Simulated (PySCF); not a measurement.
# C₅H₇FS: runs on many settings, part 2 of 2

PySCF 2.14.0. Atoms count from 0.

### Step 6. Indirect couplings: PBE/Sadlej pVTZ

What the job is given:

```
{"job": {"kind": "j", "xc": "PBE", "basis": "Sadlej pVTZ", "scf": {"conv": 1e-11}}, "charge": 0, "multiplicity": 1}
C      1.780850    -0.023302     0.141747
C      0.513794    -0.650775    -0.416428
C     -0.493379     0.393991    -0.903473
C     -1.490911     0.568692     0.199657
F     -2.314769     1.632867     0.152330
C     -1.523112    -0.348270     1.155665
S     -0.326226    -1.599933     0.938015
H      2.432435    -0.789738     0.554389
H      1.532911     0.680952     0.933067
H      2.317899     0.504730    -0.644103
H      0.759480    -1.375666    -1.192750
H     -1.009663     0.062565    -1.810274
H      0.003863     1.340077    -1.128365
H     -2.183851    -0.396664     1.998358
```

Level: PBE/Sadlej pVTZ indirect spin-spin coupling, non-relativistic, gas phase.

Log:

```text
final grid: 117000 points
cycle   1  E = -692.2276717717  dE =  8.033e-01  |g| = 5.864e-01  |ddm| = 3.671e+01
cycle   2  E = -692.1115494739  dE =  1.161e-01  |g| = 9.218e-01  |ddm| = 8.356e+00
cycle   3  E = -692.3009139761  dE = -1.894e-01  |g| = 1.507e-01  |ddm| = 3.875e+00
cycle   4  E = -692.3040514264  dE = -3.137e-03  |g| = 1.018e-01  |ddm| = 9.338e-01
cycle   5  E = -692.3065534406  dE = -2.502e-03  |g| = 3.491e-02  |ddm| = 4.279e-01
cycle   6  E = -692.3068727192  dE = -3.193e-04  |g| = 7.069e-03  |ddm| = 1.898e-01
cycle   7  E = -692.3068838234  dE = -1.110e-05  |g| = 1.785e-03  |ddm| = 5.087e-02
cycle   8  E = -692.3068845064  dE = -6.830e-07  |g| = 6.845e-04  |ddm| = 1.215e-02
cycle   9  E = -692.3068846261  dE = -1.196e-07  |g| = 1.820e-04  |ddm| = 4.323e-03
cycle  10  E = -692.3068846339  dE = -7.891e-09  |g| = 5.172e-05  |ddm| = 1.654e-03
cycle  11  E = -692.3068846347  dE = -7.071e-10  |g| = 1.595e-05  |ddm| = 4.726e-04
cycle  12  E = -692.3068846347  dE = -4.297e-11  |g| = 9.725e-06  |ddm| = 1.480e-04
cycle  13  E = -692.3068846347  dE = -2.365e-11  |g| = 1.964e-06  |ddm| = 5.680e-05
cycle  14  E = -692.3068846347  dE = -3.638e-12  |g| = 8.095e-07  |ddm| = 1.199e-05
converged SCF energy = -692.3068846347

Indirect spin-spin couplings (Hz)
  i      j    bonds     total        FC       PSO       DSO        SD
  0 C    1 C    1     26.021    26.514    -0.736     0.243         -
  0 C    2 C    2      1.028     1.166    -0.172     0.034         -
  0 C    3 C    3      0.082     0.117    -0.049     0.013         -
  0 C    5 C    3     -0.331    -0.311     0.001    -0.021         -
  0 C    6 S    2      2.084     2.191    -0.110     0.004         -
  0 C    7 H    1    112.229   110.688     0.776     0.764         -
  0 C    8 H    1    112.926   111.430     0.675     0.822         -
  0 C    9 H    1    106.936   105.306     0.877     0.753         -
  0 C   10 H    2     -0.303    -0.216     0.012    -0.098         -
  0 C   11 H    3      8.595     8.720     0.217    -0.342         -
  0 C   12 H    3      7.896     7.771    -0.102     0.227         -
  1 C    2 C    1     28.088    28.526    -0.729     0.290         -
  1 C    3 C    2      5.125     5.333    -0.310     0.103         -
  1 C    4 F    3      6.254     7.936    -1.619    -0.249     0.187
  1 C    5 C    2      0.540     0.523    -0.029     0.045         -
  1 C    6 S    1    -14.822   -16.692     1.819     0.051         -
  1 C    7 H    2     -3.734    -3.719    -0.012    -0.003         -
  1 C    8 H    2     -5.226    -5.214    -0.047     0.036         -
  1 C    9 H    2     -0.981    -1.072     0.107    -0.016         -
  1 C   10 H    1    126.466   125.359    -0.080     1.187         -
  1 C   11 H    2     -1.718    -1.655    -0.102     0.039         -
  1 C   12 H    2     -1.961    -2.051     0.040     0.050         -
  1 C   13 H    3      5.767     5.954     0.260    -0.447         -
  2 C    3 C    1     45.741    46.951    -1.544     0.334         -
  2 C    4 F    2     14.420    19.640    -5.723    -0.044     0.547
  2 C    5 C    2     12.718    12.885    -0.188     0.021         -
  2 C    6 S    2     -0.642    -0.270    -0.376     0.004         -
  2 C    7 H    3      9.752     9.894     0.229    -0.371         -
  2 C    8 H    3      3.269     3.253    -0.135     0.151         -
  2 C    9 H    3      1.386     1.343    -0.039     0.082         -
  2 C   10 H    2     -0.824    -0.774    -0.051     0.001         -
  2 C   11 H    1    111.988   110.407     0.514     1.067         -
  2 C   12 H    1    115.572   114.040     0.437     1.095         -
  2 C   13 H    3      5.185     5.389     0.278    -0.481         -
  3 C    4 F    1   -383.742  -385.933    -0.566     0.994     1.763
  3 C    5 C    1     87.870    95.343    -7.811     0.338         -
  3 C    6 S    2      1.267    -1.353     2.612     0.008         -
  3 C   10 H    3      7.168     7.254     0.164    -0.249         -
  3 C   11 H    2     -8.156    -8.185    -0.138     0.167         -
  3 C   12 H    2     -7.814    -7.807    -0.149     0.143         -
  3 C   13 H    2     -0.186     1.192    -1.085    -0.294         -
  4 F    5 C    2      9.503    14.896   -14.362    -0.150     9.119
  4 F    6 S    3    -18.367    -7.686   -12.022    -0.095     1.437
  4 F    7 H    5      1.564     2.095     0.544    -1.086     0.011
  4 F    8 H    5      0.612     0.571     0.206    -0.115    -0.050
  4 F   10 H    4      1.202     2.775    -0.313    -1.363     0.102
  4 F   11 H    3     -4.109    -4.513     0.836    -0.465     0.032
  4 F   12 H    3      0.441     0.588     0.040     0.044    -0.232
  4 F   13 H    3      3.037     6.201    -2.159    -0.391    -0.614
  5 C    6 S    1    -22.968   -21.768    -1.250     0.050         -
  5 C    7 H    4     -0.156    -0.037     0.130    -0.249         -
  5 C    9 H    4     -0.298    -0.197     0.194    -0.294         -
  5 C   10 H    3      1.787     2.035     0.141    -0.389         -
  5 C   11 H    3      2.571     2.712     0.085    -0.226         -
  5 C   12 H    3      4.394     4.530     0.236    -0.372         -
  5 C   13 H    1    160.853   160.062    -0.346     1.136         -
  6 S    7 H    3      1.156     1.103     0.028     0.025         -
  6 S    8 H    3      0.834     0.924    -0.105     0.016         -
  6 S    9 H    3      4.702     4.871    -0.058    -0.111         -
  6 S   10 H    2      5.373     5.193     0.188    -0.008         -
  6 S   11 H    3      0.123     0.208    -0.033    -0.052         -
  6 S   12 H    3      0.076     0.161     0.026    -0.111         -
  6 S   13 H    2      9.445     9.624    -0.111    -0.068         -
  7 H    8 H    2    -11.867   -11.602     1.926    -2.191         -
  7 H    9 H    2    -11.657   -11.301     2.062    -2.418         -
  7 H   10 H    3      2.789     2.657     0.288    -0.156         -
  7 H   13 H    5     -0.437     0.038     0.721    -1.195         -
  8 H    9 H    2    -11.334   -10.998     1.952    -2.288         -
  8 H   10 H    3     10.727    11.484     1.850    -2.607         -
  8 H   11 H    4     -0.615    -0.196     1.172    -1.591         -
  9 H   10 H    3      2.617     2.539     0.332    -0.254         -
  9 H   11 H    4     -0.430    -0.259     0.594    -0.765         -
  9 H   13 H    5      0.265     0.727     0.958    -1.419         -
 10 H   11 H    3      8.235     7.847    -0.360     0.747         -
 10 H   12 H    3      0.262     0.585     0.994    -1.317         -
 10 H   13 H    4     -0.366     0.458     1.225    -2.049         -
 11 H   12 H    2    -13.401   -13.207     1.496    -1.691         -
 11 H   13 H    4     -3.176    -2.638     1.184    -1.722         -
 12 H   13 H    4     -1.495    -0.929     1.311    -1.877         -
```

Wall time 2.8 min (1 thread, shared host).

This basis has no tight s functions, so the Fermi-contact terms are rough.

A choice of the couplings up to four bonds, sorted by the number of bonds, with means over like pairs; isotopes 13C, 19F, 1H, 33S:

| pair | bonds | J (Hz) | Fermi contact (Hz) | dihedral (°) |
| --- | --- | --- | --- | --- |
| C3–F4 | 1 | -383.7 | -385.9 | – |
| C5–H13 | 1 | 160.9 | 160.1 | – |
| C1–H10 | 1 | 126.5 | 125.4 | – |
| C2–H12 | 1 | 115.6 | 114.0 | – |
| C2–H11 | 1 | 112.0 | 110.4 | – |
| C0–H7 | 1 | 110.7 | 109.1 | – |
| C3–C5 | 1 | 87.9 | 95.3 | – |
| C2–C3 | 1 | 45.7 | 47.0 | – |
| C1–C2 | 1 | 28.1 | 28.5 | – |
| C2–F4 | 2 | 14.4 | 19.6 | – |
| H11–H12 | 2 | -13.4 | -13.2 | – |
| C2–C5 | 2 | 12.7 | 12.9 | – |
| H7–H8 | 2 | -11.6 | -11.3 | – |
| F4–C5 | 2 | 9.5 | 14.9 | – |
| S6–H13 | 2 | 9.4 | 9.6 | – |
| C3–H11 | 2 | -8.2 | -8.2 | – |
| C3–H12 | 2 | -7.8 | -7.8 | – |
| S6–H10 | 2 | 5.4 | 5.2 | – |
| F4–S6 | 3 | -18.4 | -7.7 | -180 |
| C0–H11 | 3 | 8.6 | 8.7 | 142 |
| H10–H11 | 3 | 8.2 | 7.8 | 17 |
| C0–H12 | 3 | 7.9 | 7.8 | 22 |
| C3–H10 | 3 | 7.2 | 7.3 | 137 |
| C1–F4 | 3 | 6.3 | 7.9 | 166 |
| C1–H13 | 3 | 5.8 | 6.0 | -170 |
| H7–H10 | 3 | 5.4 | 5.6 | – |
| C2–H13 | 3 | 5.2 | 5.4 | -178 |
| H11–H13 | 4 | -3.2 | -2.6 | – |
| H12–H13 | 4 | -1.5 | -0.9 | – |
| F4–H10 | 4 | 1.2 | 2.8 | – |

The spin-dipole term was solved for some atoms only; pairs without it lack that part.

The response was solved for the nuclei of C, F, H alone, so couplings that need other nuclei can be missing.

Quadrupole couplings from the field gradients of the same density:

| atom | isotope | eQq/h (MHz) | η |
| --- | --- | --- | --- |
| S6 | 33S | 40.5 | 0.68 |

Joined with the shifts from before (PBE0/pcSseg-1, scaled to CDCl3), the couplings predict the line list below for 300 MHz.

1H NMR δ 5.21 (m, 1H), 3.28 (m, 1H), 3.26 (m, 1H), 2.27 (m, 1H), 1.35 (m, 3H).

### Step 7. Run by run: NMR shifts

Shifts (ppm) of some atoms, chosen among heavy atoms and hydrogens apart, with basis size and wall time:

| run | C3 | C5 | C1 | C2 | H13 | H11 | F4 | functions | time |
| --- | --- | --- | --- | --- | --- | --- | --- | --- | --- |
| PBE0/pcSseg-1 | 157.7 | 107.6 | 43.9 | 42.0 | 5.41 | 3.36 | -126.7 | 161 | 65 s |
| PBE0/cc-pVDZ | 149.1 | 102.7 | 45.0 | 40.8 | 5.16 | 3.24 | -115.2 | 137 | 28 s |

### Step 8. Outcome

The summary covers parts 1 to 2.

| quantity | value |
| --- | --- |
| 13C shifts against TMS (PBE0/pcSseg-1) | 157.7, 107.6, 43.9, 42.0, 27.1 ppm |
| 1H shifts against TMS (PBE0/pcSseg-1, means over atoms taken as alike) | 5.41, 3.36, 3.35, 2.29, 1.32 ppm |
| 19F shifts against CFCl3 (PBE0/pcSseg-1) | -126.7 ppm |
| 33S shifts against CS2 (PBE0/pcSseg-1) | 63 ppm |
| surface potential, least and greatest | -0.90 V and 0.99 V |
| lowest singlet (PBE0/def2-SVPD) | 4.57 eV (272 nm), f = 0.001 |
| brightest single state of those computed | state 2, 5.27 eV, f = 0.069 |
| lowest triplet | 3.63 eV |
| largest coupling of the table (PBE/Sadlej pVTZ) | 1J(C,F) C3–F4, -383.7 Hz |
| range of the shift of F4 | -126.7 to -115.2 ppm |
| property runs in this session | 5, of which 0 failed and 1 gave unsound results |

In words: Single values in the summary come from the first run of each kind that ended normally (PBE0/pcSseg-1; PBE0/def2-SVPD; PBE/Sadlej pVTZ), which need not be the best level. The most deshielded hydrogen is H13 (hydrogen on an alkene CH), at 5.41 ppm: a vinylic proton, deshielded by the sp2 carbon and the C=C anisotropy. At PBE0/pcSseg-1: The largest span, 447 ppm, is at S6, where the paramagnetic term is -615 ppm. The lowest singlet, at 4.57 eV, is HOMO→LUMO 0.73, HOMO→LUMO+1 0.22 and is dark; of the 6 states computed, the strongest absorption comes from state 2 at 5.27 eV. The lowest triplet lies 0.94 eV below the lowest singlet (triplets in Tamm-Dancoff, singlets in full TDDFT). Of the pairs tabulated at PBE/Sadlej pVTZ, C3–F4 couples most strongly (-383.7 Hz; Fermi contact -385.9 Hz). Couplings across rotatable bonds belong to this one conformer; where others are populated, the observed values are averages. Among the atoms with a shift in every run: Across the 2 runs the shift of F4 moves most, between -126.7 (PBE0/pcSseg-1) and -115.2 ppm (PBE0/cc-pVDZ). Couplings from bases without tight functions are rough.
